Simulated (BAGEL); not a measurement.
**BGeNH6 (SMILES B[NH][GeH3]): HF/STO-3G (density fitting with qzvpp-jkfit)**

Aim: the vertical ionisation energy of BGeNH6 at HF/STO-3G (density fitting with qzvpp-jkfit), from 2 runs. 

The results are computed with BAGEL 1.2.2.

6 further runs of the same task are left out: 4 that didn't finish, 2 set aside as unsound or not needed.

**1. Starting point**

BGeNH6: 9 atoms, total charge 0, spin state singlet. SMILES: `B[NH][GeH3]`. Geometry: relaxed at PBE0-D4/def2-TZVP.

Bond lengths: B1–N2 1.392 Å, N2–Ge3 1.854 Å, B1–H4 1.199 Å, B1–H5 1.199 Å, N2–H6 1.010 Å, Ge3–H7 1.538 Å, Ge3–H8 1.530 Å, Ge3–H9 1.538 Å. Some angles: B1–N2–Ge3 126.2°, B1–N2–H6 117.9°, Ge3–N2–H6 115.9°, N2–B1–H4 119.2°, N2–B1–H5 119.6°, N2–Ge3–H7 109.1°, N2–Ge3–H8 106.5°, N2–Ge3–H9 109.1°, H4–B1–H5 121.2°, H7–Ge3–H8 111.5°.

**2. A single-point energy at HF/STO-3G (density fitting with qzvpp-jkfit)**

The input, calc.json:

```json
{ "bagel": [

{
  "title": "molecule",
  "basis": "sto-3g",
  "df_basis": "qzvpp-jkfit",
  "angstrom": "true",
  "geometry": [
    { "atom": "B", "xyz": [      -0.874000,       0.629500,      -1.162900 ] },
    { "atom": "N", "xyz": [      -0.023300,       0.687100,      -0.062700 ] },
    { "atom": "Ge", "xyz": [       0.665200,      -0.761400,       0.866600 ] },
    { "atom": "H", "xyz": [      -1.217900,      -0.440700,      -1.581000 ] },
    { "atom": "H", "xyz": [      -1.249100,       1.647000,      -1.674800 ] },
    { "atom": "H", "xyz": [       0.253900,       1.598400,       0.272500 ] },
    { "atom": "H", "xyz": [       2.201600,      -0.714800,       0.804900 ] },
    { "atom": "H", "xyz": [       0.114900,      -2.015200,       0.184600 ] },
    { "atom": "H", "xyz": [       0.217300,      -0.676000,       2.335700 ] }
  ]
},

{
  "title": "hf"
},

{
  "title": "print",
  "file": "orbitals.molden",
  "orbitals": "true"
}

]}
```

On the command line:

```console
$ BAGEL_NUM_THREADS=1 BAGEL calc.json > calc.out
```

Output:

```text
* using 1 threads per process

  ===============================================================
  ===============================================================

  *** Geometry ***

  { "atom" : "B", "xyz" : [     -1.651621,      1.189583,     -2.197563 ] },
  { "atom" : "N", "xyz" : [     -0.044031,      1.298431,     -0.118486 ] },
  { "atom" : "Ge", "xyz" : [      1.257046,     -1.438837,      1.637637 ] },
  { "atom" : "H", "xyz" : [     -2.301497,     -0.832802,     -2.987657 ] },
  { "atom" : "H", "xyz" : [     -2.360457,      3.112379,     -3.164913 ] },
  { "atom" : "H", "xyz" : [      0.479801,      3.020538,      0.514950 ] },
  { "atom" : "H", "xyz" : [      4.160421,     -1.350776,      1.521041 ] },
  { "atom" : "H", "xyz" : [      0.217130,     -3.808176,      0.348843 ] },
  { "atom" : "H", "xyz" : [      0.410637,     -1.277455,      4.413833 ] },

  Number of auxiliary basis functions:      526

  Since a DF basis is specified, we compute 2- and 3-index integrals:
    o Being stored without compression. Storage requirement is 0.005 GB

  Number of basis functions:       34
  Number of electrons      :       50

    * METHOD: MOLECULE                             0.19

  *** RHF ***

  === Nuclear Repulsion ===
   177.5345121655

      * DIIS with orbital gradients will be used.

  === RHF iteration (sto-3g) ===
      0      -2133.39036410          0.00776512           0.03
      1      -2133.41850342          0.00262366           0.02
      2      -2133.42128737          0.00088027           0.02
      3      -2133.42165330          0.00008786           0.02
      4      -2133.42165917          0.00002129           0.02
      5      -2133.42165954          0.00000431           0.02
      6      -2133.42165955          0.00000086           0.02
      7      -2133.42165955          0.00000011           0.02
      8      -2133.42165955          0.00000003           0.02
      9      -2133.42165955          0.00000001           0.02
    * SCF iteration converged.

    * Permanent dipole moment:
           (   -0.495585,     0.087354,    -0.644428) a.u.

    * METHOD: HF                                   0.35

    * METHOD: PRINT                                0.00

  ===============================================================
```

Wall time 0.79 s (1 thread of Arm Neoverse V2, shared host); peak memory 0.083 GiB.

**3. The doublet cation at the same level**

The input, input.json:

```json
{ "bagel" : [

{
  "title" : "molecule",
  "basis" : "sto-3g",
  "df_basis" : "qzvpp-jkfit",
  "angstrom" : "true",
  "geometry" : [
    { "atom" : "B", "xyz" : [      -0.874000,       0.629500,      -1.162900 ] },
    { "atom" : "N", "xyz" : [      -0.023300,       0.687100,      -0.062700 ] },
    { "atom" : "Ge", "xyz" : [       0.665200,      -0.761400,       0.866600 ] },
    { "atom" : "H", "xyz" : [      -1.217900,      -0.440700,      -1.581000 ] },
    { "atom" : "H", "xyz" : [      -1.249100,       1.647000,      -1.674800 ] },
    { "atom" : "H", "xyz" : [       0.253900,       1.598400,       0.272500 ] },
    { "atom" : "H", "xyz" : [       2.201600,      -0.714800,       0.804900 ] },
    { "atom" : "H", "xyz" : [       0.114900,      -2.015200,       0.184600 ] },
    { "atom" : "H", "xyz" : [       0.217300,      -0.676000,       2.335700 ] }
  ]
},

{
  "title" : "uhf",
  "charge" : 1,
  "nopen" : 1
},

{
  "title" : "print",
  "file" : "orbitals.molden",
  "orbitals" : "true"
}

]}
```

On the command line:

```console
$ BAGEL_NUM_THREADS=1 BAGEL input.json > input.out
```

Output:

```text
* using 1 threads per process

  ===============================================================
  ===============================================================

  *** Geometry ***

  { "atom" : "B", "xyz" : [     -1.651621,      1.189583,     -2.197563 ] },
  { "atom" : "N", "xyz" : [     -0.044031,      1.298431,     -0.118486 ] },
  { "atom" : "Ge", "xyz" : [      1.257046,     -1.438837,      1.637637 ] },
  { "atom" : "H", "xyz" : [     -2.301497,     -0.832802,     -2.987657 ] },
  { "atom" : "H", "xyz" : [     -2.360457,      3.112379,     -3.164913 ] },
  { "atom" : "H", "xyz" : [      0.479801,      3.020538,      0.514950 ] },
  { "atom" : "H", "xyz" : [      4.160421,     -1.350776,      1.521041 ] },
  { "atom" : "H", "xyz" : [      0.217130,     -3.808176,      0.348843 ] },
  { "atom" : "H", "xyz" : [      0.410637,     -1.277455,      4.413833 ] },

  Number of auxiliary basis functions:      526

  Since a DF basis is specified, we compute 2- and 3-index integrals:
    o Being stored without compression. Storage requirement is 0.005 GB

  Number of basis functions:       34
  Number of electrons      :       50

    * METHOD: MOLECULE                             0.19

  *** Open-shell HF ***

  === Nuclear Repulsion ===
   177.5345121655

      * DIIS with orbital gradients will be used.

  === UHF iteration (sto-3g) ===
      0      -2133.08182726          0.02157244           0.05
      1      -2133.14894983          0.00741011           0.05
      2      -2133.16086370          0.00373458           0.05
      3      -2133.16396394          0.00182241           0.05
      4      -2133.16543468          0.00032860           0.05
      5      -2133.16551032          0.00012154           0.05
      6      -2133.16553083          0.00002260           0.05
      7      -2133.16553854          0.00001316           0.06
      8      -2133.16554257          0.00000270           0.05
      9      -2133.16554275          0.00000077           0.05
     10      -2133.16554277          0.00000030           0.05
     11      -2133.16554278          0.00000014           0.05
     12      -2133.16554278          0.00000004           0.05
     13      -2133.16554278          0.00000002           0.05
     14      -2133.16554278          0.00000002           0.05
     15      -2133.16554278          0.00000001           0.05
    * SCF iteration converged.

    * S^2 (UHF) is 0.7595

    * Permanent dipole moment:
           (    0.325861,    -1.323416,     0.456070) a.u.

    * METHOD: UHF                                  0.92

    * METHOD: PRINT                                0.00

  ===============================================================
```

Wall time 1.5 s (1 thread of Arm Neoverse V2, shared host); peak memory 0.083 GiB.

**4. Results**

Level: HF/STO-3G (density fitting with qzvpp-jkfit).

| quantity | value |
| --- | --- |
| singlet BGeNH6: total energy | -2133.42166 Eh |
| singlet BGeNH6: dipole moment | 2.08 D |
| singlet BGeNH6: HOMO energy | -9.16 eV |
| singlet BGeNH6: LUMO energy | 9.31 eV |
| singlet BGeNH6: HOMO–LUMO gap | 18.47 eV |
| doublet cation: total energy | -2133.16554 Eh |
| doublet cation: ⟨S²⟩ | 0.759 |
| vertical ionisation energy (to the doublet cation) | 6.969 eV |

What this shows: Removing an electron at fixed nuclei costs 6.97 eV (161 kcal/mol). The negative HOMO energy of the first species, 9.16 eV, lies 2.19 eV above that difference. In a minimal basis such a difference can be off by several eV, whatever the method.
